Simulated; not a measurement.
# Zn4HO: a trial structure relaxed, part 3 of 3

Aim: relax a trial structure of Zn4HO and see where it ends.

DFT PBE, scalar-relativistic, plane waves, PAW. The steps go on from the part before.

**5. Spin check on a coarse mesh**

File input.yaml:

```yaml
crystal:
  lattice:
    - [4.3504706892, 0.0, 0.0]
    - [0.0, 4.3504706892, 0.0]
    - [0.0, 0.0, 4.3504706892]
  atoms:
    - { symbol: Zn, position: [0.2629290424, 0.2629290424, 0.2629290424] }
    - { symbol: Zn, position: [0.7370709576, 0.7370709576, 0.2629290424] }
    - { symbol: Zn, position: [0.7370709576, 0.2629290424, 0.7370709576] }
    - { symbol: Zn, position: [0.2629290424, 0.7370709576, 0.7370709576] }
    - { symbol: H, position: [0.5, 0.5, 0.5] }
    - { symbol: O, position: [0.0, 0.0, 0.0], spin: 1.0 }
basis:
  ecutwfc: 420
kpoints:
  mp_grid: { grid: [4, 4, 4] }
hamiltonian:
  xc: pbe
scf:
  occupations: { method: gaussian, width: 0.1 }
  lower_state_search: "off"
output:
  forces: true
  stress: true
  eigenvalues: true
  populations: true
magnetization:
  spin_polarized: true
```

On the command line:

```bash
$ dft run input.yaml --threads 1 --pin off --max-ram 2048MiB --backend cpu --events-out ev --progress --plain --runs-dir out
```

Log (excerpt; [...] marks lines left out):

```text
[...]
SCF converged after 15 iterations
Magnetization: 0.0000 μB (27.5000 up, 27.5000 down)
Absolute magnetization: 0.0000 μB (∫|ρ↑−ρ↓|, with the PAW one-centre terms)
Spin contamination: 0.0000 ħ² per cell (⟨S²⟩ above its minimum at these occupations)
[...]
        0.000000      -0.000000      -0.209081
  P = ⅓ Tr σ = -0.2091 GPa (-2.091 kbar)
--- Band table (eV; the first three rows and the last of 20) ---
[...]
--- Löwdin populations: 6 sites ---
  site symbol       q [e]    m [muB]
     0     Zn     11.1861     0.0000
     1     Zn     11.1861     0.0000
     2     Zn     11.1861     0.0000
     3     Zn     11.1861     0.0000
     4      H      1.4324     0.0000
     5      O      7.2275     0.0000
  spilling = 0.029016 (of n_electrons = 55.000000)
```

It took 9.9 s on 1 thread of Arm Neoverse V2, shared host; peak memory 0.32 GiB.

By site:

| atom | Löwdin electrons |
| --- | --- |
| Zn1 | 11.19 |
| Zn2 | 11.19 |
| Zn3 | 11.19 |
| Zn4 | 11.19 |
| H5 | 1.43 |
| O6 | 7.23 |

The Löwdin counts miss 1.60 of the 55 electrons, which the atomic orbitals do not span, so they are no charges.

The same cell is solved with trial moments on O. The largest site moment that stays is 0.00 μB and the cell's total 0.00 μB. The workflow keeps spin only above 0.25 μB on a site, so the next run goes without spin.

**6. Final relaxation**

The end of the coarse run is made exact in the group found at a tolerance of 0.06 Å and reduced to its primitive cell.

Changes to input.yaml since step 5:

```diff
@@ -11,3 +11,3 @@
     - { symbol: H, position: [0.5, 0.5, 0.5] }
-    - { symbol: O, position: [0.0, 0.0, 0.0], spin: 1.0 }
+    - { symbol: O, position: [0.0, 0.0, 0.0] }
 basis:
@@ -15,3 +15,3 @@
 kpoints:
-  mp_grid: { grid: [4, 4, 4] }
+  mp_grid: { grid: [10, 10, 10] }
 hamiltonian:
@@ -20,3 +20,2 @@
   occupations: { method: gaussian, width: 0.1 }
-  lower_state_search: "off"
 output:
@@ -25,4 +24,10 @@
   eigenvalues: true
-  populations: true
-magnetization:
-  spin_polarized: true
+  write_density: true
+  write_potential: true
+  elf: true
+  volumetric_format: npy
+relax:
+  adjacent_minimum: "off"
+  f_tol: 0.01
+  max_steps: 80
+  cell: { stress_tol: 0.05 }
```

On the command line:

```bash
$ dft run input.yaml --threads 1 --pin off --max-ram 2048MiB --backend cpu --events-out ev --progress --plain --runs-dir out
```

Log:

```text
Warning: RAYON_NUM_THREADS=1 ignored (pool sized by the plan → 1); use --threads N
[... 10 set-up lines as earlier in the session ...]
Crystal: 6 atoms, lattice volume = 82.340 Å³
Basis set: ecut = 420 eV, 1575 PW (Γ), exchange–correlation on 60×60×60 points (8 copies of the dense FFT grid, shifted against one another)
Bands: 34, of which v1, the nominal top of the filled ones, is band 28 counted from 1 (27 counted from 0)
[... 1 set-up line as earlier in the session ...]
Space group: P-43m (ITA 215), of the structure as read, at distance tolerance 4.4e-5 Å
k-points: 56 of 1000 (time reversal used)
[... 10 set-up lines as earlier in the session ...]
SCF iter   1: F=—  HF=-13857.172528 eV  |F-HF|=—  |Δ(HF+E_count)|=         —  Δρ=9.33e-3  dr2=1.04e-1  ethr=1.77e-3  ⟨swp⟩=7.1  Hψ=8042  notcnv=0
preconditioner: auto → Kerker (q_TF=auto, 2.551 Å⁻¹)  [metal: Δε(μ)=0.009 eV  Ē_g=10.763 eV  σ=0.100 eV  W_gap=0.05  n_scr=26 (ndim 8)  ℏωp=30.3 eV  f_vac=0.000  D(μ)=2.01/eV (n_scr^D=18)]
SCF iter   2: F=—  HF=-13857.159438 eV  |F-HF|=—  |Δ(HF+E_count)|=   1.31e-2  Δρ=3.97e-3  dr2=2.95e-2  ethr=1.88e-4  ⟨swp⟩=1.1  Hψ=2363  notcnv=0
SCF iter   3: F=—  HF=-13857.153606 eV  |F-HF|=—  |Δ(HF+E_count)|=   5.83e-3  Δρ=1.33e-3  dr2=3.25e-3  ethr=5.37e-5  ⟨swp⟩=1.9  Hψ=1984  notcnv=0  defer=1
SCF iter   4: F=—  HF=-13857.152986 eV  |F-HF|=—  |Δ(HF+E_count)|=   6.20e-4  Δρ=1.16e-3  dr2=8.40e-4  ethr=5.91e-6  ⟨swp⟩=2.0  Hψ=3239  notcnv=0  defer=2
SCF iter   5: F=—  HF=-13857.152601 eV  |F-HF|=—  |Δ(HF+E_count)|=   3.85e-4  Δρ=2.24e-4  dr2=2.36e-5  ethr=1.53e-6  ⟨swp⟩=2.0  Hψ=3294  notcnv=0  defer=2
SCF iter   6: F=—  HF=-13857.152565 eV  |F-HF|=—  |Δ(HF+E_count)|=   3.61e-5  Δρ=3.66e-5  dr2=1.60e-6  ethr=4.29e-8  ⟨swp⟩=2.0  Hψ=3286  notcnv=0  defer=5
SCF iter   7: F=—  HF=-13857.152565 eV  |F-HF|=—  |Δ(HF+E_count)|=   2.13e-7  Δρ=1.65e-5  dr2=1.70e-7  ethr=2.91e-9  ⟨swp⟩=2.0  Hψ=3352  notcnv=0  defer=5
SCF iter   8: F=-13857.152565 eV  HF=-13857.152565 eV  |F-HF|=1.23e-9  |Δ(HF+E_count)|=   1.99e-8  Δρ=2.80e-6  dr2=7.51e-9  ethr=1.82e-10  ⟨swp⟩=11.5  Hψ=13533  notcnv=0
SCF 1 converged in 8 iterations: F = -13857.152565 eV  dr2 = 7.51e-9
relax step   1: F+E_penalty+E_count = -13857.15256538 eV  Δ(F+E_penalty+E_count) = +0.000e0 eV  max|allowed force component| = 4.473e-2 eV/Å  Δτ_max = 0.0000 Å  P = +0.132 GPa  Ω = 82.340 Å³  (8 SCF iters, dr2 threshold 1.00e-7 eV, accepted)
Crystal: 6 atoms, lattice volume = 82.293 Å³
[... 2 set-up lines as earlier in the session ...]
iter 1 solved again at ethr=9.59e-8 eV; its pass at ethr=3.10e-3 eV (dr2=5.28e-5 eV) is discarded
SCF iter   1: F=—  HF=-13857.153267 eV  |F-HF|=—  |Δ(HF+E_count)|=         —  Δρ=3.46e-4  dr2=5.68e-5  ethr=9.59e-8  ⟨swp⟩=2.0  Hψ=8813  notcnv=0
preconditioner: auto → Kerker (q_TF=auto, 2.551 Å⁻¹)  [metal: Δε(μ)=0.048 eV  Ē_g=10.815 eV  σ=0.100 eV  W_gap=0.26  n_scr=26 (ndim 8)  ℏωp=30.4 eV  f_vac=0.000  D(μ)=1.89/eV (n_scr^D=6)]
SCF iter   2: F=—  HF=-13857.153223 eV  |F-HF|=—  |Δ(HF+E_count)|=   4.48e-5  Δρ=1.68e-4  dr2=1.36e-5  ethr=9.59e-8  ⟨swp⟩=2.1  Hψ=3445  notcnv=0
SCF iter   3: F=—  HF=-13857.153220 eV  |F-HF|=—  |Δ(HF+E_count)|=   2.32e-6  Δρ=5.78e-5  dr2=1.97e-6  ethr=2.47e-8  ⟨swp⟩=2.0  Hψ=3351  notcnv=0
SCF iter   4: F=—  HF=-13857.153220 eV  |F-HF|=—  |Δ(HF+E_count)|=   6.92e-7  Δρ=1.93e-5  dr2=2.31e-7  ethr=3.59e-9  ⟨swp⟩=2.0  Hψ=3296  notcnv=0
iter 5 did not close the SCF: its close was put off for the readings that it lacked (scf_convergence_deferred on its scf_iter line)
SCF iter   5: F=-13857.153220 eV  HF=-13857.153220 eV  |F-HF|=1.80e-10  |Δ(HF+E_count)|=   3.38e-8  Δρ=4.11e-6  dr2=1.31e-8  ethr=4.21e-10  ⟨swp⟩=2.0  Hψ=3322  notcnv=0
SCF iter   6: F=-13857.153220 eV  HF=-13857.153220 eV  |F-HF|=2.89e-10  |Δ(HF+E_count)|=   3.03e-9  Δρ=1.10e-6  dr2=9.99e-10  ethr=2.38e-11  ⟨swp⟩=4.8  Hψ=10517  notcnv=0
SCF 2 converged in 6 iterations: F = -13857.153220 eV  dr2 = 9.99e-10
relax step   2: F+E_penalty+E_count = -13857.15321974 eV  Δ(F+E_penalty+E_count) = -6.544e-4 eV  max|allowed force component| = 2.072e-2 eV/Å  Δτ_max = 0.0027 Å  P = +0.097 GPa  Ω = 82.293 Å³  energy of the carried Pulay correction = +8.451e-5 eV  (6 SCF iters, dr2 threshold 1.25e-7 eV, accepted)
Crystal: 6 atoms, lattice volume = 82.343 Å³
iter 1 solved again at ethr=3.90e-8 eV; its pass at ethr=3.10e-3 eV (dr2=2.15e-5 eV) is discarded
SCF iter   1: F=—  HF=-13857.153329 eV  |F-HF|=—  |Δ(HF+E_count)|=         —  Δρ=2.37e-4  dr2=2.09e-5  ethr=3.90e-8  ⟨swp⟩=2.3  Hψ=8764  notcnv=0
preconditioner: auto → Kerker (q_TF=auto, 2.551 Å⁻¹)  [metal: Δε(μ)=0.048 eV  Ē_g=10.813 eV  σ=0.100 eV  W_gap=0.27  n_scr=26 (ndim 8)  ℏωp=30.3 eV  f_vac=0.000  D(μ)=1.88/eV (n_scr^D=6)]
SCF iter   2: F=—  HF=-13857.153293 eV  |F-HF|=—  |Δ(HF+E_count)|=   3.63e-5  Δρ=1.19e-4  dr2=5.82e-6  ethr=3.80e-8  ⟨swp⟩=2.4  Hψ=3436  notcnv=0
SCF iter   3: F=—  HF=-13857.153292 eV  |F-HF|=—  |Δ(HF+E_count)|=   8.85e-7  Δρ=3.54e-5  dr2=1.24e-6  ethr=1.06e-8  ⟨swp⟩=2.0  Hψ=3378  notcnv=0
SCF iter   4: F=—  HF=-13857.153292 eV  |F-HF|=—  |Δ(HF+E_count)|=   2.60e-7  Δρ=1.69e-5  dr2=4.19e-7  ethr=2.26e-9  ⟨swp⟩=2.0  Hψ=3101  notcnv=0
SCF iter   5: F=—  HF=-13857.153292 eV  |F-HF|=—  |Δ(HF+E_count)|=   6.59e-8  Δρ=5.31e-6  dr2=5.25e-8  ethr=7.61e-10  ⟨swp⟩=2.9  Hψ=3470  notcnv=0
SCF iter   6: F=-13857.153292 eV  HF=-13857.153292 eV  |F-HF|=7.51e-10  |Δ(HF+E_count)|=   5.19e-9  Δρ=1.14e-6  dr2=1.81e-9  ethr=4.88e-11  ⟨swp⟩=7.0  Hψ=10659  notcnv=0
SCF 3 converged in 6 iterations: F = -13857.153292 eV  dr2 = 1.81e-9
relax step   3: F+E_penalty+E_count = -13857.15329155 eV  Δ(F+E_penalty+E_count) = -7.181e-5 eV  max|allowed force component| = 3.043e-6 eV/Å  Δτ_max = 0.0021 Å  P = -0.002 GPa  Ω = 82.343 Å³  energy of the carried Pulay correction = -6.155e-6 eV  (6 SCF iters, dr2 threshold 2.68e-8 eV, accepted)
[... 1 set-up line as earlier in the session ...]
iter 1 solved again at ethr=1.94e-8 eV; its pass at ethr=3.10e-3 eV (dr2=1.07e-5 eV) is discarded
SCF iter   1: F=—  HF=-13857.153406 eV  |F-HF|=—  |Δ(HF+E_count)|=         —  Δρ=2.70e-6  dr2=4.22e-9  ethr=1.94e-8  ⟨swp⟩=3.1  Hψ=13493  notcnv=0
preconditioner: auto → Kerker (q_TF=auto, 2.551 Å⁻¹)  [metal: Δε(μ)=0.048 eV  Ē_g=10.814 eV  σ=0.100 eV  W_gap=0.27  n_scr=26 (ndim 8)  ℏωp=30.3 eV  f_vac=0.000  D(μ)=1.88/eV (n_scr^D=6)]
SCF iter   2: F=—  HF=-13857.153372 eV  |F-HF|=—  |Δ(HF+E_count)|=   3.36e-5  Δρ=2.42e-6  dr2=2.30e-9  ethr=7.67e-12  ⟨swp⟩=2.9  Hψ=3891  notcnv=0
SCF iter   3: F=—  HF=-13857.153372 eV  |F-HF|=—  |Δ(HF+E_count)|=  3.60e-10  Δρ=9.42e-7  dr2=5.12e-10  ethr=4.19e-12  ⟨swp⟩=3.0  Hψ=3723  notcnv=0
SCF iter   4: F=—  HF=-13857.153372 eV  |F-HF|=—  |Δ(HF+E_count)|=  3.64e-12  Δρ=2.56e-7  dr2=9.66e-11  ethr=1.00e-12  ⟨swp⟩=2.0  Hψ=3335  notcnv=0
iter 5 did not close the SCF: its close was put off for the readings that it lacked (scf_convergence_deferred on its scf_iter line)
SCF iter   5: F=-13857.153372 eV  HF=-13857.153372 eV  |F-HF|=3.27e-11  |Δ(HF+E_count)|=  7.28e-12  Δρ=2.12e-7  dr2=4.91e-11  ethr=1.00e-12  ⟨swp⟩=1.0  Hψ=1904  notcnv=0
iter 6 did not close the SCF: its close was put off for the readings that it lacked (scf_convergence_deferred on its scf_iter line)
SCF iter   6: F=-13857.153372 eV  HF=-13857.153372 eV  |F-HF|=0.00e0  |Δ(HF+E_count)|=  7.28e-12  Δρ=3.08e-8  dr2=1.45e-12  ethr=1.00e-12  ⟨swp⟩=1.0  Hψ=1904  notcnv=0
iter 7 did not close the SCF: its close was put off for the readings that it lacked (scf_convergence_deferred on its scf_iter line)
SCF iter   7: F=-13857.153372 eV  HF=-13857.153372 eV  |F-HF|=5.46e-12  |Δ(HF+E_count)|=  5.46e-12  Δρ=2.22e-8  dr2=2.67e-13  ethr=1.00e-12  ⟨swp⟩=1.0  Hψ=1904  notcnv=0
iter 8 did not close the SCF: its close was put off for the readings that it lacked (scf_convergence_deferred on its scf_iter line)
SCF iter   8: F=-13857.153372 eV  HF=-13857.153372 eV  |F-HF|=0.00e0  |Δ(HF+E_count)|=  1.82e-12  Δρ=4.67e-9  dr2=9.15e-15  ethr=1.00e-12  ⟨swp⟩=1.0  Hψ=1904  notcnv=0
SCF iter   9: F=-13857.153372 eV  HF=-13857.153372 eV  |F-HF|=0.00e0  |Δ(HF+E_count)|=    0.00e0  Δρ=4.71e-10  dr2=2.22e-16  ethr=1.00e-12  ⟨swp⟩=2.4  Hψ=5771  notcnv=0
SCF 4 converged in 9 iterations: F = -13857.153372 eV  dr2 = 2.22e-16
relax step   4: F+E_penalty+E_count = -13857.15337202 eV  Δ(F+E_penalty+E_count) = -8.047e-5 eV  max|allowed force component| = 6.402e-7 eV/Å  Δτ_max = 0.0000 Å  P = -0.003 GPa  Ω = 82.343 Å³  stress off target by 2.55e-3 GPa  SCF on the basis re-selected at this cell (its energy is not comparable with the rows above)  (9 SCF iters)
basis re-selected at this cell: Δ(F+E_penalty+E_count) = -8.047e-5 eV, ΔP = -0.001 GPa vs the last step (what re-selecting the basis moved, of the pressure what is left beyond the Pulay correction that the steps carried, after the strain that the cell walked since its last selection, with what the two solves' SCF thresholds leave and, on support functions, any second-order correction that the steps lacked; it is no measure of the basis error at this ecutwfc). This SCF's stress stands 2.55e-3 GPa from its target on what of the cell is left free (relax.cell.stress_tol is 5.00e-2 GPa) and its largest allowed force component is 6.40e-7 eV/Å (relax.f_tol is 1.00e-2 eV/Å): within both
SCF converged after 9 iterations
Free energy (F): -13857.153372 eV
Harris-Foulkes:  -13857.153372 eV  (|F-HF|=0.00e0)
Internal energy: -13857.143971 eV  (E = F + TS)
E sigma→0 (E₀):  -13857.148671 eV
Entropy (-TS):   -0.009401 eV (-1.567 meV/atom)
Fermi energy:    8.580592 eV
--- Per-component energies (eV) ---
  E_band       = 80.750341
  E_kinetic    = 708.976315
  E_local      = -7076.117627  (includes V_loc(G=0)·N_el)
  E_nonlocal   = 2502.331004
  E_hartree    = 2937.241429
  E_xc         = -629.158519
  E_vxc        = -310.434072  (∫ρ·V_xc dr)
  E_paw        = -7466.647646  (= ΣΔE_a)
  E_vpaw       = -1618.487854  (= ΣTr[D̂ρ^β])
  E_aug_tail   = -0.000282  (compensation charges beyond the density's cutoff)
  E_ewald      = -4833.768644
  E_smearing   = -0.009401  (= −TS)
  E_closure    = 0.000000  (closes the sum)
  Σ components = -13857.153372   (vs F -13857.153372, Δ=0.00e0)
--- Forces (eV/Å), atoms counted from 1 ---
  atom   1  Zn     0.00000064     0.00000064     0.00000064
  atom   2  Zn    -0.00000064    -0.00000064     0.00000064
  atom   3  Zn    -0.00000064     0.00000064    -0.00000064
  atom   4  Zn     0.00000064    -0.00000064    -0.00000064
  atom   5  H     -0.00000000     0.00000000    -0.00000000
  atom   6  O      0.00000000     0.00000000    -0.00000000
  max |Σ_I F_I| component: 8.30e-17 eV/Å
--- Stress (GPa, compression-positive) ---
       -0.002554      -0.000000       0.000000
        0.000000      -0.002554       0.000000
       -0.000000      -0.000000      -0.002554
  P = ⅓ Tr σ = -0.0026 GPa (-0.026 kbar)
--- Band table (eV; the first three rows and the last of 56) ---
  k-point 0: bands = ["-10.9732", "-1.1140", "0.3405", "0.3405", "0.3405", "0.6562", "0.8547", "0.8547", "1.0245", "1.0245", "1.0245", "1.4011", "1.4011", "1.4929", "1.4929", "1.4929", "1.5628", "1.5628", "1.5628", "1.6244", "1.6244", "1.6244", "4.1121", "4.1121", "4.1121", "7.8383", "7.8383", "7.9318", "9.9278", "9.9278", "9.9278", "15.2504", "15.2504", "15.2504"]
  k-point 1: bands = ["-10.9699", "-1.1528", "0.3600", "0.3600", "0.4117", "0.6839", "0.8639", "0.8675", "1.0317", "1.0317", "1.0336", "1.3918", "1.4049", "1.4771", "1.4771", "1.5007", "1.5546", "1.5546", "1.5552", "1.6017", "1.6205", "1.6205", "3.9709", "4.1196", "4.1196", "7.2620", "7.9449", "8.0947", "9.9458", "9.9458", "10.6793", "14.6391", "14.9584", "14.9584"]
  k-point 2: bands = ["-10.9610", "-1.2421", "0.4146", "0.4146", "0.5797", "0.7684", "0.8923", "0.9055", "1.0504", "1.0504", "1.0541", "1.3662", "1.4158", "1.4326", "1.4326", "1.5094", "1.5312", "1.5312", "1.5324", "1.5638", "1.6125", "1.6125", "3.6535", "4.1394", "4.1394", "6.2548", "8.2577", "8.6158", "9.9915", "9.9915", "12.0682", "13.5092", "14.3974", "14.3974"]
  k-point 55: bands = ["-10.8957", "-0.7009", "0.4177", "0.4177", "0.4177", "0.9124", "0.9124", "0.9124", "1.1852", "1.1852", "1.1954", "1.1954", "1.1954", "1.4764", "1.4764", "1.4764", "1.5539", "1.5539", "1.6019", "1.6019", "1.6019", "3.3045", "3.3045", "3.3045", "3.3071", "5.9813", "5.9813", "5.9813", "10.0510", "10.0510", "10.0510", "13.3246", "17.1026", "19.7325"]
--- Relaxed structure (3 steps of the walk, 3 accepted, 1 SCFs on fresh bases) ---
  F+E_penalty+E_count = -13857.15337202 eV   max|allowed force component| = 6.402e-7 eV/Å   (the final SCF, on the basis selected at the relaxed cell)
  cell:  # Å, volume = 82.3430 Å³
    - [4.350530960614512, -5.456801509097168e-34, -2.8246972517679455e-33]
    - [-6.7407548053553255e-34, 4.350530960614512, -3.59506922952284e-33]
    - [-2.8246972517679455e-33, -3.59506922952284e-33, 4.350530960614512]
  atoms:
    - { symbol: Zn, position: [0.26355532803656834, 0.26355532803656834, 0.26355532803656834] }
    - { symbol: Zn, position: [0.7364446719634317, 0.7364446719634317, 0.26355532803656834] }
    - { symbol: Zn, position: [0.7364446719634317, 0.26355532803656834, 0.7364446719634317] }
    - { symbol: Zn, position: [0.26355532803656834, 0.7364446719634317, 0.7364446719634317] }
    - { symbol: H, position: [0.5, 0.5, 0.5] }
    - { symbol: O, position: [1.6614327505251713e-20, -3.322865501050349e-20, -8.307163752625857e-21] }
```

Run time: 74 s. Hardware: 1 thread of Arm Neoverse V2, shared host; peak memory 0.4 GiB.

Step by step:

| step | energy from step 1 (eV/cell) | largest force component (eV/Å) | pressure (GPa) | volume (Å³) |
| --- | --- | --- | --- | --- |
| 1 | 0.0000 | 0.0447 | 0.13 | 82.34 |
| 2 | -0.0007 | 0.0207 | 0.10 | 82.29 |
| 3 | -0.0007 | 0.0000 | 0.00 | 82.34 |
| 4 | -0.0008 | 0.0000 | 0.00 | 82.34 |

Step 1 is the start. Step 4 repeats the geometry before it on a plane-wave basis chosen anew for that cell, so its energy need not be comparable with the rows above.

|  | before | after | change |
| --- | --- | --- | --- |
| a (Å) | 4.350 | 4.351 | 0.0 % |
| b (Å) | 4.350 | 4.351 | 0.0 % |
| c (Å) | 4.350 | 4.351 | 0.0 % |
| volume (Å³/atom) | 13.72 | 13.72 | 0.0 % |
| shortest distance (Å) | 1.786 | 1.782 | -0.3 % |
| space group (0.01 Å) | P-43m | P-43m | same |

The run keeps the 24 symmetry operations of the start, so it could not have lowered the symmetry.

Density in a lattice plane of the grid's cell (edges 4.35 and 4.35 Å, at 0.264 of the third edge), which holds Zn.

Values in e/Å³, 12 rows by 12 columns:
```
 0.20  0.14  0.10  0.08  0.08  0.10  0.14  0.28  0.57  0.70  0.48  0.27
 0.17  0.10  0.07  0.05  0.07  0.10  0.21  0.75  4.14  7.59  2.39  0.48
 0.15  0.08  0.05  0.05  0.07  0.11  0.27  1.34 15.59 32.81  7.59  0.70
 0.15  0.08  0.07  0.07  0.08  0.13  0.26  0.99  7.83 15.59  4.14  0.57
 0.13  0.10  0.10  0.11  0.13  0.16  0.22  0.43  0.99  1.34  0.75  0.28
 0.12  0.14  0.21  0.27  0.26  0.22  0.21  0.22  0.26  0.27  0.21  0.14
 0.13  0.28  0.75  1.34  0.99  0.43  0.22  0.16  0.13  0.11  0.10  0.10
 0.15  0.57  4.14 15.59  7.83  0.99  0.26  0.13  0.08  0.07  0.07  0.08
 0.15  0.70  7.59 32.81 15.59  1.34  0.27  0.11  0.07  0.05  0.05  0.08
 0.17  0.48  2.39  7.59  4.14  0.75  0.21  0.10  0.07  0.05  0.07  0.10
 0.20  0.27  0.48  0.70  0.57  0.28  0.14  0.10  0.08  0.08  0.10  0.14
 0.21  0.20  0.17  0.15  0.15  0.13  0.12  0.13  0.15  0.15  0.17  0.20
```
Columns run along the first of these edges and rows up along the second, over one cell in 12 and 12 even steps from the bottom left corner. Atoms in the plane (fractional): Zn at (0.26, 0.26), Zn at (0.74, 0.74).

ELF in the same plane.

Values, 12 rows by 12 columns:
```
0.21 0.16 0.10 0.11 0.16 0.24 0.23 0.19 0.18 0.16 0.16 0.16
0.14 0.10 0.06 0.07 0.12 0.21 0.19 0.17 0.05 0.02 0.07 0.16
0.14 0.11 0.07 0.07 0.12 0.19 0.19 0.12 0.01 0.00 0.02 0.16
0.17 0.16 0.12 0.12 0.15 0.22 0.19 0.15 0.02 0.01 0.05 0.18
0.23 0.24 0.21 0.19 0.22 0.27 0.25 0.20 0.15 0.12 0.17 0.19
0.27 0.23 0.19 0.19 0.19 0.25 0.33 0.25 0.19 0.19 0.19 0.23
0.23 0.19 0.17 0.12 0.15 0.20 0.25 0.27 0.22 0.19 0.21 0.24
0.17 0.18 0.05 0.01 0.02 0.15 0.19 0.22 0.15 0.12 0.12 0.16
0.14 0.16 0.02 0.00 0.01 0.12 0.19 0.19 0.12 0.07 0.07 0.11
0.14 0.16 0.07 0.02 0.05 0.17 0.19 0.21 0.12 0.07 0.06 0.10
0.21 0.16 0.16 0.16 0.18 0.19 0.23 0.24 0.16 0.11 0.10 0.16
0.27 0.21 0.14 0.14 0.17 0.23 0.27 0.23 0.17 0.14 0.14 0.21
```
Columns run along the first of these edges and rows up along the second, over one cell in 12 and 12 even steps from the bottom left corner. Atoms in the plane (fractional): Zn at (0.26, 0.26), Zn at (0.74, 0.74).

Both are smooth fields of the valence electrons: close to the nuclei they are not physical.

Maxima of ELF outside the ion cores: 0.99 at H; 0.83 in the shell around O, 0.6 Å from O; 0.51 between the atoms, 1.9 Å from Zn.

**7. Outcome**

The summary covers parts 1 to 3. Changes of volume or cell count from the first structure of part 1.

| quantity | value |
| --- | --- |
| symmetry at the end (tolerance 0.05 Å) | space group P-43m (No. 215) |
| conventional cell | a = 4.351 Å, b = 4.351 Å, c = 4.351 Å, α = 90.00°, β = 90.00°, γ = 90.00° |
| volume | 13.72 Å³/atom |
| energy over the elements (uncorrected; H, N, O, F and Cl as molecules) | -0.03 eV/atom |
| gap on the mesh | none (metal) |

What this shows: The space group P-43m (No. 215) is kept, and the volume per atom shrinks by 20.9 % from the first guess. The formation energy of this structure is too near zero to say whether it is bound against the elements. No finished test with a distortion of lower symmetry is shown, so the end may be a saddle point. A spin-polarised run here lost its starting moments, which speaks against magnetism, though one start doesn't rule it out. Other magnetic orders were not searched.
